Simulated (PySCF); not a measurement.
# C6H6F2O2: runs on many settings, part 2 of 2

PySCF 2.14.0. Atoms count from 0.

### Step 6. Indirect couplings: CAM-B3LYP/MINI

What the job is given:

```
{"job": {"kind": "j", "xc": "CAM-B3LYP", "basis": "MINI", "scf": {"max_cycle": 75}}, "charge": 0, "multiplicity": 1}
C      0.690762     1.214695    -0.099962
C      0.323819     0.696049    -0.078204
C     -0.165500     0.130267    -0.071675
C     -0.049274    -0.556478     0.068737
O      0.544101    -0.894321     0.262382
C      1.181324    -0.510031     0.323846
O     -0.850312     0.360321    -0.260271
C     -1.399118     0.092599     0.098497
F     -1.931365     0.561713     0.085355
F     -1.662906    -0.503095    -0.212607
H      1.033379     1.650987    -0.112737
H     -0.482514    -0.929360     0.035077
H      1.579443    -0.895486     0.480800
H      1.138510    -0.097887     0.726674
H      1.329179    -0.268271    -0.179522
H     -1.283548    -0.046973     0.656071
```

Level: CAM-B3LYP/MINI indirect spin-spin coupling, non-relativistic, gas phase.

The program printed:

```text
final grid: 145104 points
cycle   1  E = -551.5535133784  dE =  4.821e+01  |g| = 1.065e+00  |ddm| = 1.601e+01
cycle   2  E = -551.7131281058  dE = -1.596e-01  |g| = 4.159e-01  |ddm| = 5.472e+00
cycle   3  E = -551.7422882525  dE = -2.916e-02  |g| = 7.096e-02  |ddm| = 1.516e+00
cycle   4  E = -551.7431920632  dE = -9.038e-04  |g| = 9.375e-03  |ddm| = 2.409e-01
cycle   5  E = -551.7432056597  dE = -1.360e-05  |g| = 1.724e-03  |ddm| = 3.520e-02
cycle   6  E = -551.7432065485  dE = -8.888e-07  |g| = 4.910e-04  |ddm| = 8.408e-03
cycle   7  E = -551.7432066028  dE = -5.437e-08  |g| = 7.214e-05  |ddm| = 2.040e-03
cycle   8  E = -551.7432066058  dE = -2.917e-09  |g| = 1.273e-05  |ddm| = 5.471e-04
cycle   9  E = -551.7432066059  dE = -1.066e-10  |g| = 2.449e-06  |ddm| = 1.055e-04
converged SCF energy = -551.7432066059

Indirect spin-spin couplings (Hz)
  i      j    bonds     total        FC       PSO       DSO        SD
  0 C    8 F    5      1.484     0.915     1.168    -1.318     0.718
  0 C    9 F    5     -0.394     2.303    -0.054    -2.336    -0.307
  0 C   10 H    1     -8.470   -14.904    -4.951    11.384         -
  0 C   12 H    6     -2.222    -0.236    -0.323    -1.664         -
  0 C   13 H    6     -6.370    -7.038    -1.111     1.779         -
  0 C   14 H    6     -6.676    -7.324    -1.114     1.762         -
  0 C   15 H    5     -1.518    -0.155     0.133    -1.496         -
  1 C    8 F    4     -9.839    -6.372    -1.330    -1.358    -0.779
  1 C    9 F    4     -4.497    -2.545     0.879    -2.310    -0.521
  1 C   10 H    2     85.662    81.053    10.834    -6.225         -
  1 C   11 H    3      1.338     3.817     0.857    -3.337         -
  1 C   12 H    5      9.965    11.016     0.503    -1.554         -
  1 C   13 H    5      4.777     0.822    -0.637     4.592         -
  1 C   14 H    5      5.527     1.631    -0.642     4.538         -
  2 C    8 F    3     38.912    42.587    -1.532    -2.589     0.446
  2 C    9 F    3      8.855    11.128    -2.551    -0.249     0.527
  2 C   10 H    3      0.328     0.689     2.134    -2.495         -
  2 C   11 H    2      1.460     4.140    -4.790     2.110         -
  2 C   12 H    4     -2.125     0.685    -0.495    -2.314         -
  2 C   13 H    4      0.426    -0.496    -1.771     2.693         -
  2 C   15 H    3     17.429    14.511    -0.918     3.836         -
  3 C    8 F    4     -1.280    -2.041     3.340    -2.113    -0.466
  3 C    9 F    4      2.254     1.387    -0.486     2.383    -1.031
  3 C   10 H    4     -2.434     0.460    -0.544    -2.349         -
  3 C   11 H    1     -6.801   -25.544    -2.784    21.527         -
  3 C   12 H    3      3.086     8.726    -1.272    -4.368         -
  3 C   13 H    3      7.250     8.641    -1.798     0.406         -
  3 C   14 H    3      4.932     6.267    -1.789     0.454         -
  3 C   15 H    4      3.976     0.605    -1.068     4.439         -
  4 O    8 F    5     -0.644    -0.460    -1.809     1.213     0.412
  4 O    9 F    5     -8.875   -12.013     2.765     0.362     0.011
  4 O   10 H    5      2.724    -0.092     1.751     1.064         -
  4 O   11 H    2      2.121     0.189     3.044    -1.113         -
  4 O   12 H    2      3.349     5.333    -1.224    -0.760         -
  4 O   13 H    2      0.501     0.865    -0.050    -0.314         -
  4 O   14 H    2      0.655     0.941    -0.001    -0.286         -
  4 O   15 H    5      0.413     0.022     0.483    -0.092         -
  5 C    8 F    6     -1.406     0.118     0.348    -1.952     0.081
  5 C    9 F    6      3.022     4.825    -0.020    -1.726    -0.058
  5 C   10 H    6     -1.053    -0.136    -0.513    -0.404         -
  5 C   11 H    3     -1.383     3.924    -0.570    -4.736         -
  5 C   12 H    1     10.335    -4.702     0.990    14.047         -
  5 C   13 H    1      9.367    -2.906    -4.103    16.375         -
  5 C   14 H    1      9.090    -3.110    -4.164    16.364         -
  5 C   15 H    6     -0.828     0.057     0.041    -0.926         -
  6 O    8 F    2    -19.575   -21.069     1.087    -1.251     1.657
  6 O    9 F    2     -4.172    -1.689    -0.802    -0.898    -0.783
  6 O   10 H    4      0.811     0.797    -0.719     0.733         -
  6 O   11 H    3     -8.527    -9.999     2.756    -1.285         -
  6 O   12 H    5      1.577    -0.154     0.395     1.335         -
  6 O   13 H    5      1.503     0.153     0.702     0.648         -
  6 O   14 H    5      1.724     0.468     0.662     0.594         -
  6 O   15 H    2     -2.154    -2.180     1.259    -1.233         -
  7 C    8 F    1   -248.315  -193.613   -63.140    15.927    -7.489
  7 C    9 F    1   -194.029  -150.261   -53.262    16.220    -6.726
  7 C   10 H    5     -1.702    -0.077     0.026    -1.651         -
  7 C   11 H    4      5.189     1.141    -1.343     5.392         -
  7 C   12 H    6     -1.105     0.182     0.357    -1.644         -
  7 C   13 H    6      0.819     1.049     0.243    -0.473         -
  7 C   14 H    6     -0.707     0.379     0.400    -1.487         -
  7 C   15 H    1     -7.459   -33.405    -3.087    29.033         -
  8 F    9 F    2    318.498   303.088    17.934     2.769    -5.293
  8 F   10 H    6     -2.620    -0.286     2.195    -4.885     0.356
  8 F   11 H    5    -10.653     1.564    -4.226    -9.033     1.042
  8 F   12 H    7     -5.662     0.029     1.786    -7.538     0.062
  8 F   13 H    7     -5.233    -1.246     1.337    -5.348     0.024
  8 F   14 H    7     -5.996    -0.464     1.619    -7.272     0.122
  8 F   15 H    2     52.411    33.234    10.524     7.093     1.559
  9 F   10 H    6     -7.587     0.085     0.295    -7.894    -0.073
  9 F   11 H    5    -17.074   -27.007   -10.215    22.215    -2.067
  9 F   12 H    7     -3.693     1.962     0.601    -6.284     0.028
  9 F   13 H    7     -1.383     4.009     0.712    -5.976    -0.128
  9 F   14 H    7      6.134    10.674     1.024    -5.673     0.109
  9 F   15 H    2     17.514    -0.926     7.528     8.810     2.103
 10 H   11 H    5    -10.297     0.011     1.187   -11.495         -
 10 H   12 H    7     -5.391    -0.159     0.583    -5.815         -
 10 H   13 H    7     -1.195    -0.956    -1.298     1.059         -
 10 H   14 H    7     -1.181    -0.955    -1.292     1.067         -
 10 H   15 H    6     -5.685    -0.125     0.582    -6.142         -
 11 H   12 H    4    -12.771     0.696     0.975   -14.443         -
 11 H   13 H    4    -13.097    -0.776     1.388   -13.708         -
 11 H   14 H    4    -13.542    -1.527     1.296   -13.311         -
 11 H   15 H    5     15.454    -1.603    -3.471    20.527         -
 12 H   13 H    2    -13.174   -13.273     4.083    -3.983         -
 12 H   14 H    2    -13.433   -13.341     4.091    -4.182         -
 12 H   15 H    7     -4.188    -0.009     1.030    -5.210         -
 13 H   14 H    2     -6.928    -8.420     3.424    -1.933         -
 13 H   15 H    7      3.148     1.406    -0.286     2.027         -
 14 H   15 H    7     -4.087     0.448     1.738    -6.273         -
```

It took 8.3 s on 1 thread of Intel Xeon Platinum 8488C, shared host; peak memory 0.75 GiB.

It converged, yet the result is unsound: all coordinates were scaled by 0.529, as when Å and bohr are mixed up; the basis MINI is minimal. Its HOMO lies at -10.39 eV, against -6.72 eV in step 2 (PBE0/pcSseg-1), a different level, so the two don't compare directly.

### Step 7. Side by side: NMR shifts

Shifts (ppm) of some atoms, chosen among heavy atoms and hydrogens apart, with basis size and wall time:

```
          run     C3     C2    C0    C1   H11   H10     O4  functions  time
PBE0/pcSseg-1  155.3  126.3  95.7  81.6  7.07  3.15  104.6        200  39 s
 OLYP/cc-pVDZ  139.6  118.2  81.3  74.4  6.75  2.79  117.5        170  38 s
```

### Step 8. Summary of results

This closing draws on all 2 parts.

| quantity | value |
| --- | --- |
| 13C shifts against TMS (PBE0/pcSseg-1) | 155.3, 126.3, 124.9, 95.7, 81.6, 59.5 ppm |
| 1H shifts against TMS (PBE0/pcSseg-1, means over atoms taken as alike) | 7.07, 6.18, 4.31, 3.15 ppm |
| 17O shifts against H2O (PBE0/pcSseg-1) | 147.3, 104.6 ppm |
| 19F shifts against CFCl3 (PBE0/pcSseg-1, means over atoms taken as alike) | -89.0 ppm |
| potential on the surface of density 0.002 e/bohr³, 1st and 99th percentile | -1.10 V and 1.64 V |
| lowest singlet (PBE0/def2-SVPD) | 5.05 eV (246 nm), f = 0.009 |
| brightest single state of those computed | state 2, 5.30 eV, f = 0.232 |
| lowest triplet | 3.30 eV |
| range of the shift of C3 | 139.6 to 155.3 ppm |
| property runs in this session | 5, of which 0 failed and 2 gave unsound results |

In words: Single values in the summary come from the first sound run of each kind (PBE0/pcSseg-1; PBE0/def2-SVPD), which need not be the best level. H11 (hydrogen on an alkene carbon bearing oxygen) lies farthest downfield among hydrogen, at 7.07 ppm; olefinic region. At PBE0/pcSseg-1: Shielding is most anisotropic at C1 (span 290 ppm, paramagnetic term -148 ppm). At PBE0/pcSseg-1, counted by nearest atom on the grid, the HOMO lies on C0, C2 about 21 % each; O4 18 %, the LUMO on C3 27 %; C0, C2 about 17 % each. The lowest singlet, at 5.05 eV, is HOMO→LUMO+1 0.91 and is weak; of the 6 states computed, the strongest absorption comes from state 2 at 5.30 eV. The lowest triplet lies 1.74 eV below the lowest singlet (triplets in Tamm-Dancoff, singlets in full TDDFT). Across the 2 runs the shift of C3 moves most, between 139.6 (OLYP/cc-pVDZ) and 155.3 ppm (PBE0/pcSseg-1).
